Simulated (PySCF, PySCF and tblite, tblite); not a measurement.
# C4H9FGe: a scan of pseudorotation

How do energy and shieldings of C4H9FGe (`F[C@@H]1C[CH2][GeH2][CH2]1`) change along pseudorotation?

Computed with tblite 0.8.0 (tight binding) and PySCF 2.14.0 (DFT, with response routines of our own); each step states its level. Atoms count from 0 throughout.

## (1) The starting structure

15 atoms, charge 0, multiplicity 1; geometry from: force field or distance geometry start.

Bonds of the start (Å): C1–C2 1.52, C1–C5 1.53, C1–H6 1.11, C2–C3 1.54, C2–H7 1.11, C2–H8 1.11, C3–Ge4 1.94, C3–H10 1.11, C3–H9 1.09, C5–H13 1.12, C5–H14 1.11, F0–C1 1.38, Ge4–C5 1.93, Ge4–H11 1.54, Ge4–H12 1.55.

## (2) GFN2-xTB relaxation, start minimum

The job: settings as JSON, then the geometry in Å.

```
{"job": {"xc": "GFN2-xTB", "basis": "xTB", "kind": "relax"}, "charge": 0, "multiplicity": 1}
F      0.790300    -0.674900    -1.897000
C      0.268200    -1.087300    -0.687300
C     -1.118100    -0.493500    -0.470300
C     -1.007800     1.004600    -0.150700
Ge     0.615600     1.157800     0.891500
C      1.191000    -0.628500     0.447600
H      0.213000    -2.198200    -0.689700
H     -1.742800    -0.629100    -1.379200
H     -1.619500    -1.015900     0.374200
H     -0.911500     1.590400    -1.070600
H     -1.885500     1.348300     0.440700
H      0.327500     1.300900     2.402000
H      1.550800     2.235700     0.290700
H      2.264500    -0.635900     0.131100
H      1.059900    -1.266400     1.345000
```

Command:

```console
$ OMP_NUM_THREADS=1 python ens_run.py task.json out
```

This one command runs the whole study; its stages follow in the order run.

Log:

```text
step      E/eV     max force
  0    -538.60425    1.385
  1    -538.70096    0.553
  2    -538.73868    0.387
  3    -538.76231    0.370
  4    -538.78492    0.444
  5    -538.79882    0.287
  6    -538.81231    0.419
  7    -538.82481    0.402
  8    -538.83272    0.238
  9    -538.83568    0.111
 10    -538.83707    0.101
 11    -538.83854    0.119
 12    -538.84045    0.170
 13    -538.84220    0.128
 14    -538.84345    0.093
 15    -538.84451    0.079
 16    -538.84586    0.143
 17    -538.84751    0.158
 18    -538.84915    0.110
 19    -538.85069    0.108
 20    -538.85260    0.144
 21    -538.85528    0.239
 22    -538.85811    0.235
 23    -538.86006    0.123
 24    -538.86118    0.079
 25    -538.86207    0.091
 26    -538.86315    0.136
 27    -538.86411    0.110
 28    -538.86466    0.061
 29    -538.86497    0.046
 30    -538.86530    0.069
 31    -538.86570    0.082
 32    -538.86603    0.056
 33    -538.86625    0.053
 34    -538.86642    0.041
 35    -538.86662    0.061
 36    -538.86681    0.050
 37    -538.86694    0.034
 38    -538.86704    0.035
 39    -538.86716    0.045
 40    -538.86737    0.067
 41    -538.86765    0.065
 42    -538.86794    0.050
 43    -538.86819    0.041
 44    -538.86846    0.070
 45    -538.86883    0.101
 46    -538.86934    0.102
 47    -538.86988    0.064
 48    -538.87030    0.046
 49    -538.87060    0.057
 50    -538.87085    0.069
 51    -538.87114    0.060
 52    -538.87151    0.052
 53    -538.87196    0.061
 54    -538.87242    0.056
 55    -538.87282    0.051
 56    -538.87314    0.051
 57    -538.87349    0.043
 58    -538.87386    0.055
 59    -538.87415    0.047
 60    -538.87436    0.031
 61    -538.87449    0.030
 62    -538.87461    0.027
 63    -538.87470    0.026
 64    -538.87478    0.017
 65    -538.87483    0.013
 66    -538.87486    0.015
 67    -538.87488    0.013
 68    -538.87489    0.007
 69    -538.87490    0.007
 70    -538.87491    0.007
 71    -538.87491    0.006
 72    -538.87491    0.005
 73    -538.87492    0.004
 74    -538.87492    0.003
 75    -538.87492    0.002
```

The energy fell by 0.271 eV, and the atoms moved 0.22 Å (root mean square).

## (3) Relaxed scan, pseudorotation

The job: settings as JSON, then the geometry in Å.

```
{"job": {"xc": "GFN2-xTB", "basis": "xTB", "coordinate": [["phase", [1, 2, 3, 4, 5], 1]], "kind": "drive"}, "charge": 0, "multiplicity": 1}
F      0.842542    -0.304387    -1.732356
C      0.299867    -1.025493    -0.674353
C     -1.124369    -0.526687    -0.457782
C     -1.072371     0.967500    -0.127513
Ge     0.655473     1.188169     0.825421
C      1.145600    -0.710616     0.545776
H      0.331514    -2.079624    -0.975241
H     -1.726358    -0.714273    -1.348293
H     -1.551431    -1.091842     0.371922
H     -1.064286     1.549562    -1.048140
H     -1.944897     1.272292     0.446868
H      0.553145     1.576839     2.276477
H      1.603804     2.144345     0.167298
H      2.196498    -0.888871     0.331360
H      0.850855    -1.348926     1.376645
```

Log:

```text
point  coordinate     E/eV
  0    -72.200     -538.86295
  1    -54.400     -538.81630
  2    -36.400     -538.75290
  3    -18.300     -538.69950
  4     -0.200     -538.66429
  5     17.900     -538.64500
  6     36.100     -538.64523
  7     54.300     -538.67225
  8     72.500     -538.72718
  9     90.400     -538.79306
 10    108.000     -538.82339
 11    125.600     -538.79250
 12    143.600     -538.72995
 13    161.800     -538.68402
 14    180.000     -538.66873
 15    198.200     -538.68263
 16    216.400     -538.72709
 17    234.400     -538.77971
 18    252.400     -538.83281
 19    270.100     -538.87208
```

The highest point is number 5, 5.0 kcal/mol above the first.

## (4) Shieldings, coordinate held at 359.8: PBE0/pcSseg-1 in chloroform

The job: settings as JSON, then the geometry in Å.

```
{"job": {"kind": "nmr", "xc": "PBE0", "basis": "pcSseg-1", "solvent": "chloroform", "every": 2, "pop": false}, "charge": 0, "multiplicity": 1}
F      0.520669    -1.599134    -1.725476
C      0.156188    -1.221189    -0.438242
C     -1.140584    -0.390119    -0.521596
C     -0.916148     1.097006    -0.246074
Ge     0.529631     1.087871     1.096962
C      1.328649    -0.474627     0.196570
H     -0.042004    -2.166939     0.078491
H     -1.584509    -0.549294    -1.505358
H     -1.835691    -0.783470     0.223480
H     -0.554969     1.599858    -1.144622
H     -1.848153     1.575223     0.045837
H      0.066383     0.804569     2.499710
H      1.422124     2.295743     1.149578
H      1.971138    -0.113937    -0.608474
H      1.927487    -1.140262     0.813631
```

Log:

```text
coarse grid: 55688 points
cycle   1  E = -2333.7909249085  dE = -1.001e-01  |g| = 9.902e-01  |ddm| = 3.447e+00
cycle   2  E = -2333.7390049931  dE =  5.192e-02  |g| = 1.099e+00  |ddm| = 1.079e+00
cycle   3  E = -2333.8847998040  dE = -1.458e-01  |g| = 1.033e-01  |ddm| = 6.787e-01
cycle   4  E = -2333.8862626155  dE = -1.463e-03  |g| = 4.472e-02  |ddm| = 7.661e-02
cycle   5  E = -2333.8865235965  dE = -2.610e-04  |g| = 5.666e-03  |ddm| = 2.724e-02
cycle   6  E = -2333.8865295311  dE = -5.935e-06  |g| = 1.926e-03  |ddm| = 5.794e-03
final grid: 117824 points
cycle   7  E = -2333.8864476428  dE =  5.719e-07  |g| = 2.526e-03  |ddm| = 3.790e-03
cycle   8  E = -2333.8864463969  dE =  1.246e-06  |g| = 3.415e-03  |ddm| = 4.480e-03
cycle   9  E = -2333.8864491689  dE = -2.772e-06  |g| = 2.280e-04  |ddm| = 2.582e-03
cycle  10  E = -2333.8864491752  dE = -6.326e-09  |g| = 2.403e-05  |ddm| = 1.299e-04
cycle  11  E = -2333.8864491753  dE = -1.028e-10  |g| = 3.797e-06  |ddm| = 1.762e-05
converged SCF energy = -2333.8864491753

GIAO shielding tensors (ppm)
atom      isotropic    diamagn.    paramagn.     s11        s22        s33       span
  0 F      350.111     474.378    -124.267    281.057    362.049    407.227    126.170
  1 C       87.418     242.516    -155.098     44.112     78.564    139.579     95.467
  2 C      148.387     247.566     -99.179    119.302    153.814    172.044     52.741
  3 C      176.076     249.405     -73.329    156.747    181.840    189.641     32.894
  4 Ge    1438.468    2755.131   -1316.664   1285.725   1460.863   1568.815    283.089
  5 C      167.376     250.880     -83.503    139.586    168.067    194.477     54.891
  6 H       26.097      29.566      -3.469     23.556     25.233     29.502      5.946
  7 H       29.264      29.507      -0.243     24.100     27.735     35.959     11.859
  8 H       29.586      30.395      -0.809     24.455     28.157     36.147     11.692
  9 H       30.415      30.293       0.122     25.507     27.599     38.140     12.634
 10 H       30.516      29.511       1.005     24.933     27.326     39.289     14.357
 11 H       27.780      29.206      -1.426     21.693     21.847     39.801     18.108
 12 H       27.307      28.922      -1.615     20.959     21.193     39.769     18.810
 13 H       30.383      30.224       0.159     25.485     28.417     37.246     11.760
 14 H       29.774      29.464       0.311     24.606     27.296     37.421     12.815
```

It took 22 s on 1 thread of Intel Xeon Platinum 8488C, shared host; peak memory 0.89 GiB.

In short: HOMO -8.11 eV, LUMO 1.12 eV; dipole 1.85 D.

## (5) Shieldings, coordinate held at 72.5: PBE0/pcSseg-1 in chloroform

The job: settings as JSON, then the geometry in Å.

```
{"job": {"kind": "nmr", "xc": "PBE0", "basis": "pcSseg-1", "solvent": "chloroform", "every": 2, "pop": false}, "charge": 0, "multiplicity": 1}
F      0.328675    -2.234387    -1.170704
C      0.078879    -1.239672    -0.241879
C     -1.006778    -0.307648    -0.794596
C     -1.031061     1.041367    -0.058494
Ge     0.610480     1.069210     1.056257
C      1.349399    -0.472356     0.078921
H     -0.284771    -1.759993     0.654701
H     -0.775039    -0.148746    -1.850445
H     -1.973311    -0.808787    -0.744602
H     -1.048294     1.865273    -0.770031
H     -1.931971     1.131450     0.548471
H      0.364011     0.781000     2.510776
H      1.437230     2.322215     0.979161
H      1.820654    -0.149245    -0.850008
H      2.056121    -1.101394     0.615004
```

Log:

```text
coarse grid: 55688 points
cycle   1  E = -2333.7960545411  dE = -9.087e-02  |g| = 9.854e-01  |ddm| = 3.449e+00
cycle   2  E = -2333.7479427666  dE =  4.811e-02  |g| = 1.086e+00  |ddm| = 1.113e+00
cycle   3  E = -2333.8880687422  dE = -1.401e-01  |g| = 9.907e-02  |ddm| = 7.036e-01
cycle   4  E = -2333.8893781480  dE = -1.309e-03  |g| = 4.251e-02  |ddm| = 7.873e-02
cycle   5  E = -2333.8896155736  dE = -2.374e-04  |g| = 5.616e-03  |ddm| = 2.846e-02
cycle   6  E = -2333.8896215803  dE = -6.007e-06  |g| = 1.852e-03  |ddm| = 5.774e-03
final grid: 117824 points
cycle   7  E = -2333.8896293726  dE =  4.817e-07  |g| = 2.381e-03  |ddm| = 3.846e-03
cycle   8  E = -2333.8896282588  dE =  1.114e-06  |g| = 3.216e-03  |ddm| = 4.294e-03
cycle   9  E = -2333.8896307514  dE = -2.493e-06  |g| = 2.368e-04  |ddm| = 2.499e-03
cycle  10  E = -2333.8896307583  dE = -6.932e-09  |g| = 2.542e-05  |ddm| = 1.486e-04
cycle  11  E = -2333.8896307584  dE = -9.823e-11  |g| = 3.978e-06  |ddm| = 1.864e-05
converged SCF energy = -2333.8896307584

GIAO shielding tensors (ppm)
atom      isotropic    diamagn.    paramagn.     s11        s22        s33       span
  0 F      374.639     473.016     -98.378    349.846    385.435    388.635     38.789
  1 C       86.717     243.810    -157.093     33.153     76.650    150.350    117.198
  2 C      153.155     247.596     -94.441    122.987    162.398    174.080     51.093
  3 C      181.983     249.808     -67.825    159.297    183.640    203.011     43.714
  4 Ge    1460.924    2755.121   -1294.197   1356.513   1446.310   1579.950    223.438
  5 C      166.955     251.139     -84.184    146.594    165.301    188.970     42.376
  6 H       26.448      30.330      -3.882     23.336     26.444     29.564      6.228
  7 H       29.956      30.430      -0.474     25.072     28.790     36.006     10.934
  8 H       29.267      29.649      -0.382     24.135     27.896     35.771     11.636
  9 H       30.301      29.753       0.548     24.804     27.636     38.462     13.658
 10 H       30.531      29.692       0.839     24.543     27.867     39.183     14.640
 11 H       27.752      29.215      -1.463     21.679     21.821     39.756     18.077
 12 H       27.516      28.840      -1.324     21.264     21.471     39.814     18.551
 13 H       30.454      30.555      -0.101     26.377     27.929     37.057     10.679
 14 H       30.020      29.689       0.331     25.301     27.177     37.581     12.281
```

Wall time 22 s (1 thread of Intel Xeon Platinum 8488C, shared host); peak memory 0.96 GiB.

Key values: HOMO -8.05 eV, LUMO 1.02 eV; dipole 2.03 D.

## (6) Shieldings, coordinate held at 143.6: PBE0/pcSseg-1 in chloroform

The job: settings as JSON, then the geometry in Å.

```
{"job": {"kind": "nmr", "xc": "PBE0", "basis": "pcSseg-1", "solvent": "chloroform", "every": 2, "pop": false}, "charge": 0, "multiplicity": 1}
F      0.554854    -1.852853    -1.560743
C      0.054627    -1.220982    -0.436050
C     -0.939186    -0.142342    -0.883343
C     -1.153142     0.871698     0.234499
Ge     0.705966     1.216133     0.809533
C      1.211544    -0.651117     0.394140
H     -0.469613    -2.005648     0.125195
H     -0.500745     0.358684    -1.751431
H     -1.873447    -0.607601    -1.202296
H     -1.708030     1.735102    -0.126207
H     -1.725763     0.426270     1.049322
H      0.905806     1.611263     2.246524
H      1.418926     2.229882    -0.039428
H      2.124165    -0.710002    -0.198297
H      1.374420    -1.247680     1.289440
```

Log:

```text
coarse grid: 55688 points
cycle   1  E = -2333.7956982442  dE = -9.376e-02  |g| = 9.837e-01  |ddm| = 3.451e+00
cycle   2  E = -2333.7496214741  dE =  4.608e-02  |g| = 1.077e+00  |ddm| = 1.074e+00
cycle   3  E = -2333.8873365243  dE = -1.377e-01  |g| = 9.563e-02  |ddm| = 6.705e-01
cycle   4  E = -2333.8885733718  dE = -1.237e-03  |g| = 4.055e-02  |ddm| = 7.153e-02
cycle   5  E = -2333.8887889875  dE = -2.156e-04  |g| = 5.360e-03  |ddm| = 2.564e-02
cycle   6  E = -2333.8887942388  dE = -5.251e-06  |g| = 1.863e-03  |ddm| = 5.418e-03
final grid: 117824 points
cycle   7  E = -2333.8888310202  dE =  5.504e-07  |g| = 2.470e-03  |ddm| = 3.711e-03
cycle   8  E = -2333.8888297855  dE =  1.235e-06  |g| = 3.377e-03  |ddm| = 4.399e-03
cycle   9  E = -2333.8888324885  dE = -2.703e-06  |g| = 2.363e-04  |ddm| = 2.552e-03
cycle  10  E = -2333.8888324955  dE = -7.003e-09  |g| = 2.158e-05  |ddm| = 1.373e-04
cycle  11  E = -2333.8888324956  dE = -8.095e-11  |g| = 3.752e-06  |ddm| = 1.587e-05
converged SCF energy = -2333.8888324956

GIAO shielding tensors (ppm)
atom      isotropic    diamagn.    paramagn.     s11        s22        s33       span
  0 F      369.524     473.187    -103.663    340.117    381.870    386.584     46.467
  1 C       87.313     243.568    -156.256     42.057     76.730    143.151    101.094
  2 C      148.410     248.667    -100.257    121.110    157.697    166.423     45.313
  3 C      175.463     250.307     -74.844    156.140    180.815    189.433     33.293
  4 Ge    1454.384    2754.808   -1300.424   1344.369   1447.597   1571.187    226.819
  5 C      170.901     250.585     -79.684    143.000    167.343    202.360     59.360
  6 H       26.327      29.921      -3.594     23.822     25.395     29.765      5.943
  7 H       30.053      30.878      -0.825     26.278     28.285     35.596      9.318
  8 H       29.114      29.608      -0.493     23.906     27.345     36.093     12.187
  9 H       30.317      29.550       0.767     24.984     27.090     38.878     13.894
 10 H       30.814      30.483       0.331     25.755     27.826     38.862     13.107
 11 H       27.519      28.865      -1.346     21.138     21.386     40.033     18.895
 12 H       27.633      29.139      -1.506     21.507     21.850     39.542     18.036
 13 H       30.342      29.753       0.589     25.282     28.201     37.543     12.261
 14 H       29.914      29.763       0.152     24.580     27.621     37.542     12.962
```

Run time: 21 s. Hardware: 1 thread of Intel Xeon Platinum 8488C, shared host; peak memory 0.92 GiB.

Key values: HOMO -8.00 eV, LUMO 1.05 eV; dipole 2.02 D.

## (7) Shieldings, coordinate held at 216.4: PBE0/pcSseg-1 in chloroform

The job: settings as JSON, then the geometry in Å.

```
{"job": {"kind": "nmr", "xc": "PBE0", "basis": "pcSseg-1", "solvent": "chloroform", "every": 2, "pop": false}, "charge": 0, "multiplicity": 1}
F      1.015591    -0.681906    -1.707308
C      0.222291    -1.090458    -0.632400
C     -1.084892    -0.285353    -0.723192
C     -1.091673     0.915883     0.230584
Ge     0.817263     1.189718     0.669594
C      1.035775    -0.772012     0.609096
H      0.054702    -2.162095    -0.787830
H     -1.172766     0.052149    -1.755949
H     -1.932252    -0.942404    -0.518486
H     -1.610338     1.761424    -0.215282
H     -1.618451     0.663295     1.152796
H      1.090537     1.822865     2.007674
H      1.618566     1.908401    -0.370534
H      2.044298    -1.160011     0.493425
H      0.585114    -1.239558     1.483865
```

Log:

```text
coarse grid: 55688 points
cycle   1  E = -2333.7917795979  dE = -8.247e-02  |g| = 9.880e-01  |ddm| = 3.454e+00
cycle   2  E = -2333.7400031268  dE =  5.178e-02  |g| = 1.095e+00  |ddm| = 1.108e+00
cycle   3  E = -2333.8848774992  dE = -1.449e-01  |g| = 1.060e-01  |ddm| = 6.997e-01
cycle   4  E = -2333.8864038669  dE = -1.526e-03  |g| = 4.658e-02  |ddm| = 8.243e-02
cycle   5  E = -2333.8866812184  dE = -2.774e-04  |g| = 5.567e-03  |ddm| = 2.987e-02
cycle   6  E = -2333.8866867871  dE = -5.569e-06  |g| = 2.071e-03  |ddm| = 5.668e-03
final grid: 117824 points
cycle   7  E = -2333.8867489401  dE =  7.212e-07  |g| = 2.755e-03  |ddm| = 4.051e-03
cycle   8  E = -2333.8867474107  dE =  1.529e-06  |g| = 3.758e-03  |ddm| = 4.947e-03
cycle   9  E = -2333.8867507429  dE = -3.332e-06  |g| = 2.400e-04  |ddm| = 2.860e-03
cycle  10  E = -2333.8867507499  dE = -6.964e-09  |g| = 1.889e-05  |ddm| = 1.370e-04
cycle  11  E = -2333.8867507499  dE = -4.820e-11  |g| = 4.163e-06  |ddm| = 1.570e-05
converged SCF energy = -2333.8867507499

GIAO shielding tensors (ppm)
atom      isotropic    diamagn.    paramagn.     s11        s22        s33       span
  0 F      341.186     477.608    -136.422    260.229    372.963    390.365    130.136
  1 C       87.294     245.419    -158.125     58.502     74.857    128.522     70.021
  2 C      150.383     246.998     -96.615    130.327    146.344    174.477     44.150
  3 C      177.939     248.767     -70.828    160.421    181.852    191.545     31.123
  4 Ge    1458.755    2754.936   -1296.181   1352.253   1465.530   1558.483    206.230
  5 C      164.215     250.250     -86.035    154.959    156.139    181.546     26.586
  6 H       26.117      29.516      -3.398     23.059     24.475     30.818      7.759
  7 H       29.584      29.985      -0.400     24.587     28.029     36.138     11.551
  8 H       29.266      29.638      -0.372     23.453     27.696     36.650     13.196
  9 H       30.326      29.326       1.000     24.671     27.141     39.167     14.496
 10 H       30.779      30.059       0.720     25.175     27.852     39.310     14.135
 11 H       27.511      28.929      -1.418     21.081     21.332     40.119     19.039
 12 H       27.667      29.254      -1.588     20.865     22.616     39.519     18.654
 13 H       30.078      29.822       0.256     25.594     26.699     37.941     12.348
 14 H       30.799      30.414       0.385     25.993     27.284     39.120     13.127
```

Run time: 21 s. Hardware: 1 thread of Intel Xeon Platinum 8488C, shared host; peak memory 0.87 GiB.

This run: HOMO -7.93 eV, LUMO 1.18 eV; dipole 2.25 D.

(Part 1 of 4 ends here.)
